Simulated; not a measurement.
# Two self-consistent states of Ti4Se4S

An SCF can end in more than one state. 

Computed, not measured: unnamed code, DFT, PBE, with U_eff = 2.03 eV on Ti d, plane waves, PAW.

## Step 1: The cell

Cell: a = 6.311 Å, b = 3.658 Å, c = 7.313 Å, α = 76.16°, β = 65.14°, γ = 89.84°. Nearest neighbours (Å) of the first eight atoms: Ti1: 6 Se at 2.54 to 2.83; Ti2: 6 Se at 2.40 to 2.79, 1 S at 2.67; Ti3: 6 Se at 2.56 to 2.71, 1 S at 2.60; Ti4: 2 S at 2.05 to 2.58, 6 Se at 2.46 to 2.93; Se5: 6 Ti at 2.42 to 2.93; Se6: 6 Ti at 2.62 to 2.88; Se7: 1 S at 1.95, 6 Ti at 2.40 to 2.72; Se8: 2 S at 1.94 to 2.46, 6 Ti at 2.50 to 2.79.

As a file:

```
CELL_PARAMETERS angstrom
5.46092 3.16301 -0.04245
-1.82442 3.17013 -0.02526
1.80323 3.10692 6.36949
ATOMIC_POSITIONS crystal
Ti 0.99262 0.05217 0.00069
Ti 0.47519 0.51405 0.99836
Ti 0.24558 0.25118 0.51503
Ti 0.72411 0.73633 0.53678
Se 0.06598 0.38850 0.24948
Se 0.51417 0.88766 0.24849
Se 0.46717 0.15261 0.76735
Se 0.95770 0.62812 0.74489
S 0.79383 0.06643 0.69926
```

The cell carries a charge of +1 e on a uniform background.

The states: A, Ti1 up, Ti2 down, Ti3 down (collinear spin); B, Ti1 up, Ti2 down, Ti3 up (collinear spin). Each run reads its own saved solution as saved_state.

## Step 2: State A: the run

Input file input.yaml:

```yaml
crystal:
  lattice:
    - [5.460918, 3.16301, -0.042448]
    - [-1.824418, 3.170132, -0.02526]
    - [1.803231, 3.106924, 6.369491]
  atoms:
    - { symbol: Ti, position: [0.992623, 0.052169, 0.000687] }
    - { symbol: Ti, position: [0.475191, 0.514054, 0.998358] }
    - { symbol: Ti, position: [0.245583, 0.251181, 0.515032] }
    - { symbol: Ti, position: [0.724114, 0.736329, 0.536777] }
    - { symbol: Se, position: [0.065977, 0.388502, 0.249478] }
    - { symbol: Se, position: [0.514166, 0.887658, 0.248489] }
    - { symbol: Se, position: [0.467174, 0.152613, 0.767354] }
    - { symbol: Se, position: [0.957701, 0.628117, 0.744886] }
    - { symbol: S, position: [0.793829, 0.066431, 0.699263] }
kpoints:
  mp_grid: { grid: [3, 5, 3], shift: [0.5, 0.0, 0.0] }
magnetization:
  spin_polarized: true
scf:
  occupations: { method: fermi_dirac, width: 0.102 }
  lower_state_search: "off"
  max_iter: 200
hamiltonian:
  pseudopotentials: { kind: paw }
  xc: pbe
  hubbard:
    projectors: all-electron-ortho-atomic
    sites: [{ species: Ti, l: d, u_eff: 2.03 }]
    double_counting: amf
total_charge: 1
basis:
  ecutwfc: 420
  fft_grid_basis: typed
output:
  forces: true
  stress: true
  eigenvalues: true
  populations: true
  elf: true
  write_potential: true
  volumetric_format: npy
  dos:
    e_range: [-12, 8]
    de: 0.05
    projected: { site_lists: { S: [S], Se: [Se], Ti: [Ti] } }
checkpoint:
  read: saved_state
```

Log (excerpt; [...] marks lines left out):

```text
Warning: checkpoint.read: basis.xc_grid differs: saved 1, current 2 (points along each axis for each point of the dense box; where the key is left out runs that use forces, runs that use the stress, dielectric runs by a finite field, finite-displacement phonons, runs of [...]
Warning: RAYON_NUM_THREADS=2 ignored (pool sized by the plan → 2); use --threads N
Ti: projections on atomic orbitals take those of the free atom [Ne] 3s2 3p6 3d2 4s2, of charge +0.00 (hamiltonian.pseudopotentials.projection_atoms); the dataset's partial waves leave at most 4.1e-7 of an orbital's norm unspanned inside its sphere
Se: projections on atomic orbitals take those of the free atom [Ar] 3d10 4s2 4p4, of charge +0.00 (hamiltonian.pseudopotentials.projection_atoms); the dataset's partial waves leave at most 2.3e-6 of an orbital's norm unspanned inside its sphere
S: projections on atomic orbitals take those of the free atom [Ne] 3s2 3p4, of charge +0.00 (hamiltonian.pseudopotentials.projection_atoms); the dataset's partial waves leave at most 1.6e-7 of an orbital's norm unspanned inside its sphere
band count auto-derived: 72 (N_el = 117.0; filled up to band 59; 71 by the electrons, moments and atoms)
[...]
Pseudopotentials: kind: paw
Pseudopotential: Ti, paw, valence charge 12, recommended cutoff 420 eV (normal), Ti.paw
Pseudopotential: Se, paw, valence charge 16, recommended cutoff 420 eV (normal), Se.paw
Pseudopotential: S, paw, valence charge 6, recommended cutoff 420 eV (normal), S.paw
Functional definition: PBE
[...]
Crystal: 9 atoms, lattice volume = 147.791 Å³
[...]
SCF converged after 19 iterations
Magnetization: -0.4940 μB (58.2530 up, 58.7470 down)
Absolute magnetization: 2.6837 μB (∫|ρ↑−ρ↓|, with the PAW one-centre terms)
Spin contamination: 1.3151 ħ² per cell (⟨S²⟩ above its minimum at these occupations)
[...]
Free energy (F): -32791.342054 eV
[...]
E sigma→0 (E₀):  -32791.259944 eV
Entropy (-TS):   -0.164220 eV (-18.247 meV/atom)
Fermi energy:    14.673348 eV
[...]
DFT+U double counting: amf (around mean field; hamiltonian.hubbard.double_counting)
--- Forces (eV/Å), atoms counted from 1 ---
  atom   1  Ti     0.30029864    -0.47019777     0.81305561
  atom   2  Ti     0.73042723     1.60346115     0.50738421
  atom   3  Ti     0.56187586     0.14405490    -0.10576756
  atom   4  Ti    -0.31888918    -3.49534136    -3.63912399
  atom   5  Se    -1.92938907    -0.77525419    -0.03744073
  atom   6  Se     1.16357342     0.73191368     0.46592336
  atom   7  Se   -11.19028036    -5.11361293     1.26381822
  atom   8  Se     9.97482544    -0.43941200     1.76079020
[...]
--- Stress (GPa, compression-positive) ---
       48.807283      -2.643773      -3.445460
       -2.643774      31.062279       3.507291
       -3.445467       3.507296      17.088059
  P = ⅓ Tr σ = 32.3192 GPa (323.192 kbar)
--- Band table (eV; the first three rows and the last of 46) ---
[...]
Occupation matrices written to <dir>
--- Löwdin populations: 9 sites ---
  site symbol       q [e]    m [muB]
     0     Ti     11.3639     0.5785
     1     Ti     11.4666    -0.7591
     2     Ti     11.4593    -0.6910
     3     Ti     11.5601     0.3932
     4     Se     16.3078     0.0078
     5     Se     16.3619     0.0008
     6     Se     15.9462     0.0063
     7     Se     15.9337     0.0035
     8      S      5.7306    -0.0119
  spilling = 0.007435 (of n_electrons = 117.000000)
```

Run time: 98 s. Hardware: 2 threads of an Arm CPU, shared host; peak memory 0.75 GiB.

## Step 3: State A: levels and charges

Counts of states in windows (eV from the Fermi level; tetrahedra), total and projected:

```csv
from,to,total,up,down,S p,Se p,Ti d
-8.0,-7.0,1.98,0.99,1.00,0.68,0.83,0.21
-7.0,-6.0,1.77,0.86,0.91,0.04,1.26,0.24
-6.0,-5.0,4.44,2.22,2.22,0.14,3.10,0.74
-5.0,-4.0,5.50,2.75,2.75,0.14,3.83,1.17
-4.0,-3.0,4.79,2.39,2.40,0.27,2.92,1.27
-3.0,-2.0,3.35,1.71,1.64,0.21,1.82,1.08
-2.0,-1.0,3.62,1.71,1.91,0.25,0.69,2.27
-1.0,0.0,5.38,2.60,2.77,0.20,0.59,4.10
0.0,1.0,7.42,3.61,3.80,0.12,0.41,6.23
1.0,2.0,11.75,6.11,5.64,0.22,0.71,9.73
```

The bands computed are complete only to about 2.4 eV above the Fermi level.

By element, from the tables in the log (a charge is positive for electrons lost): Löwdin charges also hold the electrons that the projection spills.

| element | atoms | Löwdin charge (e) | sphere moment, size (μB) |
| --- | --- | --- | --- |
| Ti | 4 | +0.44 to +0.64 | 0.24 to 0.55 |
| Se | 4 | -0.36 to +0.07 | 0.00 |
| S | 1 | +0.27 | 0.01 |

Löwdin charges rest on a small set of atomic orbitals that misses 0.7 % of the electrons, so they need not add up to the cell's charge and can differ from Bader's even in sign.

Eigenvalues of the corrected shells' occupation matrices:

```csv
atom,shell,spin,eigenvalues
Ti1,d,up,0.13 0.21 0.23 0.30 0.85
Ti1,d,down,0.09 0.19 0.24 0.26 0.38
Ti2,d,up,0.11 0.18 0.24 0.26 0.36
Ti2,d,down,0.22 0.25 0.26 0.36 0.80
Ti3,d,up,0.09 0.21 0.25 0.29 0.32
Ti3,d,down,0.21 0.22 0.26 0.37 0.77
Ti4,d,up,0.20 0.20 0.34 0.41 0.61
Ti4,d,down,0.18 0.20 0.22 0.34 0.43
```

The main site moments: Ti1 up, Ti2 down, Ti3 down.

## Step 4: Run from state B

Edit input.yaml of step 2 so:

```diff
@@ -6,6 +6,6 @@
   atoms:
-    - { symbol: Ti, position: [0.992623, 0.052169, 0.000687] }
-    - { symbol: Ti, position: [0.475191, 0.514054, 0.998358] }
-    - { symbol: Ti, position: [0.245583, 0.251181, 0.515032] }
-    - { symbol: Ti, position: [0.724114, 0.736329, 0.536777] }
+    - { symbol: Ti, position: [0.992623, 0.052169, 0.000687], spin: 1.0 }
+    - { symbol: Ti, position: [0.475191, 0.514054, 0.998358], spin: -1.0 }
+    - { symbol: Ti, position: [0.245583, 0.251181, 0.515032], spin: 1.0 }
+    - { symbol: Ti, position: [0.724114, 0.736329, 0.536777], spin: -1.0 }
     - { symbol: Se, position: [0.065977, 0.388502, 0.249478] }
```

Log (excerpt; [...] marks lines left out):

```text
Warning: checkpoint.read: basis.xc_grid differs: saved 1, current 2 (points along each axis for each point of the dense box; where the key is left out runs that use forces, runs that use the stress, dielectric runs by a finite field, finite-displacement phonons, runs of [...]
Warning: RAYON_NUM_THREADS=2 ignored (pool sized by the plan → 2); use --threads N
Ti: projections on atomic orbitals take those of the free atom [Ne] 3s2 3p6 3d2 4s2, of charge +0.00 (hamiltonian.pseudopotentials.projection_atoms); the dataset's partial waves leave at most 4.1e-7 of an orbital's norm unspanned inside its sphere
Se: projections on atomic orbitals take those of the free atom [Ar] 3d10 4s2 4p4, of charge +0.00 (hamiltonian.pseudopotentials.projection_atoms); the dataset's partial waves leave at most 2.3e-6 of an orbital's norm unspanned inside its sphere
[...]
  atom   1  Ti     0.29343582    -0.46100330     0.80779821
  atom   2  Ti     0.72840484     1.62949399     0.53716721
  atom   3  Ti     0.56853421     0.16408041    -0.12182442
  atom   4  Ti    -0.19104914    -3.47409034    -3.67495592
  atom   5  Se    -1.94788941    -0.78875123    -0.03729096
  atom   6  Se     1.14655168     0.69436008     0.49246342
  atom   7  Se   -11.20444859    -5.10120417     1.24490122
  atom   8  Se    10.01454279    -0.46691329     1.76598335
[...]
--- Stress (GPa, compression-positive) ---
       48.934198      -3.188190      -3.548879
       -3.188184      30.841929       3.633715
       -3.548897       3.633715      17.143201
  P = ⅓ Tr σ = 32.3064 GPa (323.064 kbar)
--- Band table (eV; the first three rows and the last of 46) ---
[...]
Occupation matrices written to <dir>
--- Löwdin populations: 9 sites ---
  site symbol       q [e]    m [muB]
     0     Ti     11.3629     0.8417
     1     Ti     11.4666    -0.6067
     2     Ti     11.4583     0.6923
     3     Ti     11.5603    -0.3241
     4     Se     16.3062    -0.0055
     5     Se     16.3619    -0.0073
     6     Se     15.9482    -0.0054
     7     Se     15.9328    -0.0073
     8      S      5.7321    -0.0062
  spilling = 0.007442 (of n_electrons = 117.000000)
```

It took 3.1 min on 2 threads of an Arm CPU, shared host; peak memory 0.75 GiB.

## Step 5: What state B looks like

Counts of states in windows (eV from the Fermi level; tetrahedra), total and projected:

```
from    to  total    up  down   S p  Se p  Ti d
-8.0  -7.0   1.98  0.98  0.99  0.67  0.83  0.21
-7.0  -6.0   1.74  0.89  0.85  0.04  1.23  0.23
-6.0  -5.0   4.38  2.21  2.17  0.14  3.05  0.73
-5.0  -4.0   5.54  2.74  2.79  0.14  3.85  1.17
-4.0  -3.0   4.79  2.39  2.41  0.27  2.92  1.27
-3.0  -2.0   3.39  1.72  1.67  0.21  1.85  1.09
-2.0  -1.0   3.49  1.75  1.74  0.25  0.69  2.15
-1.0   0.0   5.57  3.02  2.55  0.21  0.60  4.26
 0.0   1.0   7.20  3.62  3.58  0.11  0.40  6.05
 1.0   2.0  11.85  5.91  5.94  0.22  0.72  9.82
```

The bands computed are complete only to about 2.7 eV above the Fermi level.

Gathered by element (positive charge: electrons given up): Löwdin charges also hold the electrons that the projection spills.

```csv
element,atoms,Löwdin charge (e),"sphere moment, size (μB)"
Ti,4,+0.44 to +0.64,0.20 to 0.64
Se,4,-0.36 to +0.07,0.00
S,1,+0.27,0.01
```

Löwdin charges rest on a small set of atomic orbitals that misses 0.7 % of the electrons, so they need not add up to the cell's charge and can differ from Bader's even in sign.

Occupation eigenvalues of the Hubbard shells:

```csv
atom,shell,spin,eigenvalues
Ti1,d,up,0.15 0.23 0.26 0.37 0.84
Ti1,d,down,0.09 0.17 0.23 0.24 0.30
Ti2,d,up,0.11 0.19 0.25 0.27 0.40
Ti2,d,down,0.19 0.23 0.25 0.32 0.83
Ti3,d,up,0.21 0.23 0.28 0.34 0.77
Ti3,d,down,0.10 0.23 0.24 0.26 0.34
Ti4,d,up,0.20 0.21 0.26 0.32 0.42
Ti4,d,down,0.20 0.21 0.34 0.42 0.56
```

The main site moments: Ti1 up, Ti2 down, Ti3 up.

## Step 6: Results

| state | free energy (meV/atom) | largest site moment (μB) | size of the net moment (μB/cell) | gap (eV) | pressure (GPa) | largest force (eV/Å) | SCF cycles |
| --- | --- | --- | --- | --- | --- | --- | --- |
| A | 0.0 | 0.55 | 0.49 | metal | – | 12.37 | 19 |
| B | 4.4 | 0.64 | 0.58 | metal | – | 12.37 | 29 |

The cell is charged, so the pressure depends on the background and is left out.

State A lies lowest, 4.4 meV per atom under state B. The atoms are far from rest (forces to 12.4 eV/Å), so order and character hold for this geometry alone. Every run converged, so convergence alone does not show that a state is the lowest.

Limits of this run: the k mesh is coarse for a cell without a gap; atoms or cell far from equilibrium; charged cell with a uniform background.
